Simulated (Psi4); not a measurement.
**TPSS/def2-SVP (core potential, sweep point 6) run of SnH4 (SMILES [SnH4])**

What is the vertical ionisation energy of SnH4 at TPSS/def2-SVP (core potential, sweep point 6)? 

The calculation is run with Psi4 1.11.

4 further runs of the same task are left out: 4 set aside as unsound or not needed.

### 1 The structure to begin with

SnH4 has 5 atoms, charge 0, and is taken as a singlet. As SMILES, `[SnH4]`. The shape is that of a PBE0-D4/def2-TZVP optimisation.

Bond lengths: Sn1–H2 1.704 Å, Sn1–H3 1.704 Å, Sn1–H4 1.704 Å, Sn1–H5 1.704 Å. Angles: H2–Sn1–H3 109.5°, H2–Sn1–H4 109.5°, H2–Sn1–H5 109.5°, H3–Sn1–H4 109.5°, H3–Sn1–H5 109.5°, H4–Sn1–H5 109.5°.

### 2 A single-point energy at TPSS/def2-SVP (core potential, sweep point 6)

File job.inp:

```
memory 1600 mb

molecule m {
  0 1
  Sn     0.000030     0.000010     0.000040
  H      0.823920    -0.853480     1.222940
  H     -1.563610     0.403420     0.543140
  H     -0.116810    -0.974610    -1.392490
  H      0.856470     1.424640    -0.373640
  units angstrom
  symmetry c1
}

set puream true
set scf_type pk
set dft_radial_points 99
set dft_spherical_points 590
set d_convergence 1e-08
set e_convergence 1e-08

e, wfn = energy("tpss/def2-SVP", return_wfn=True)
```

On the command line:

```sh
$ psi4 -n 1 job.inp job.out
```

job.out, shortened:

```text
[...]
    !!!  WARNING: ECP capability is in beta. Please check occupations closely.  !!!
[...]
  Running in c1 symmetry.
[...]
  Nuclear repulsion =   28.473969965174199
[...]
  Multiplicity = 1
[...]
  Nalpha       = 13
  Nbeta        = 13
[...]
    Number of basis functions: 46
[...]
   @RKS iter   1:  -216.51843053459757   -1.26971e+00   6.26282e-03 ADIIS/DIIS
[...]
   @RKS iter   8:  -216.57735743725300   -6.63363e-11   8.52724e-09 DIIS
[...]
    Orbital Energies [Eh]
    ---------------------
    Doubly Occupied:
       1A     -4.926840     2A     -3.298158     3A     -3.298156
       4A     -3.298155     5A     -0.942887     6A     -0.942886
       7A     -0.942886     8A     -0.938772     9A     -0.938770
      10A     -0.482042    11A     -0.298184    12A     -0.298173
      13A     -0.298142
[...]
  @RKS Final Energy:  -216.57735743725300
   => Energetics <=
    Nuclear Repulsion Energy =             28.4739699651741986
    One-Electron Energy =                -435.0901108566902167
    Two-Electron Energy =                 209.4384900179327360
    DFT Exchange-Correlation Energy =     -19.3997065636697279
    Empirical Dispersion Energy =           0.0000000000000000
    VV10 Nonlocal Energy =                  0.0000000000000000
    Total Energy =                       -216.5773574372529993
[...]
 Multipole Moments:
 ------------------------------------------------------------------------------------
     Multipole            Electronic (a.u.)      Nuclear  (a.u.)        Total (a.u.)
 ------------------------------------------------------------------------------------
 L = 1.  Multiply by 2.5417464519 to convert [e a0] to [Debye]
 Dipole X            :          0.0002838           -0.0002235            0.0000603
 Dipole Y            :          0.0001353           -0.0001043            0.0000310
 Dipole Z            :          0.0004003           -0.0003129            0.0000873
 Magnitude           :                                                    0.0001106
[...]
```

Run time: 14 s. Hardware: 1 thread of Intel Xeon at 2.70GHz, shared host; peak memory 1.1 GiB.

### 3 The doublet cation

File calc.dat:

```
memory 1.6 GB

molecule mol {
  1 2
  Sn     0.000030     0.000010     0.000040
  H      0.823920    -0.853480     1.222940
  H     -1.563610     0.403420     0.543140
  H     -0.116810    -0.974610    -1.392490
  H      0.856470     1.424640    -0.373640
  units angstrom
  symmetry c1
}

set globals {
  basis                def2-SVP
  reference            uks
  puream               true
  scf_type             pk
  dft_radial_points    99
  dft_spherical_points 590
  d_convergence        1e-08
  e_convergence        1e-08
  maxiter              100
}

e_tot, wfn = energy("tpss", return_wfn=True)
print_variables()
```

On the command line:

```sh
$ psi4 -i calc.dat -o calc.out -n 1
```

calc.out, shortened:

```text
[...]
    !!!  WARNING: ECP capability is in beta. Please check occupations closely.  !!!
[...]
  Running in c1 symmetry.
[...]
  Nuclear repulsion =   28.473969965174199
[...]
  Multiplicity = 2
[...]
  Nalpha       = 13
  Nbeta        = 12
[...]
    Number of basis functions: 46
[...]
   @UKS iter   1:  -216.11909259617875   -8.70375e-01   4.95842e-03 ADIIS/DIIS
[...]
   @UKS iter  23:  -216.16048927786713   -4.83169e-13   2.45993e-09 DIIS
[...]
   @S^2 Observed:                7.582654408E-01
[...]
    Orbital Energies [Eh]
    ---------------------
    Alpha Occupied:
       1A     -5.208611     2A     -3.585022     3A     -3.577457
       4A     -3.577456     5A     -1.227439     6A     -1.227438
       7A     -1.224976     8A     -1.220715     9A     -1.215496
      10A     -0.760008    11A     -0.578621    12A     -0.571531
      13A     -0.571518
    Alpha Virtual:
      14A     -0.241954    15A     -0.221832    16A     -0.219477
      17A     -0.219454    18A     -0.039465    19A     -0.024276
      20A     -0.015557    21A     -0.015551    22A      0.021491
      23A      0.033915    24A      0.197514    25A      0.197529
[...]
  @UKS Final Energy:  -216.16048927786713
   => Energetics <=
    Nuclear Repulsion Energy =             28.4739699651741986
    One-Electron Energy =                -427.8492493281528368
    Two-Electron Energy =                 202.3173423431404672
    DFT Exchange-Correlation Energy =     -19.1025522580289717
    Empirical Dispersion Energy =           0.0000000000000000
    VV10 Nonlocal Energy =                  0.0000000000000000
    Total Energy =                       -216.1604892778671285
[...]
 Multipole Moments:
 ------------------------------------------------------------------------------------
     Multipole            Electronic (a.u.)      Nuclear  (a.u.)        Total (a.u.)
 ------------------------------------------------------------------------------------
 L = 1.  Multiply by 2.5417464519 to convert [e a0] to [Debye]
 Dipole X            :         -0.0000294           -0.0002235           -0.0002529
 Dipole Y            :         -0.0000375           -0.0001043           -0.0001418
 Dipole Z            :          0.0001949           -0.0003129           -0.0001181
 Magnitude           :                                                    0.0003131
[...]
```

It took 48 s on 1 thread of Intel Xeon at 2.70GHz, shared host; peak memory 1.1 GiB.

### 4 What came out

Level: TPSS/def2-SVP (core potential, sweep point 6).

| quantity | value |
| --- | --- |
| singlet SnH4: total energy | -216.57736 Eh |
| singlet SnH4: dipole moment | 0.00 D |
| singlet SnH4: HOMO energy | -8.11 eV |
| singlet SnH4: LUMO energy | 0.33 eV |
| singlet SnH4: HOMO–LUMO gap | 8.44 eV |
| doublet cation: total energy | -216.16049 Eh |
| doublet cation: HOMO energy (highest over α and β) | -14.70 eV |
| doublet cation: LUMO energy (lowest over α and β) | -14.59 eV |
| doublet cation: ⟨S²⟩ | 0.758 |
| vertical ionisation energy (to the doublet cation) | 11.344 eV |

Removing an electron at fixed nuclei costs 11.34 eV (1094 kJ/mol). −ε(HOMO) before ionisation, 8.11 eV, is 3.23 eV below this ionisation energy.
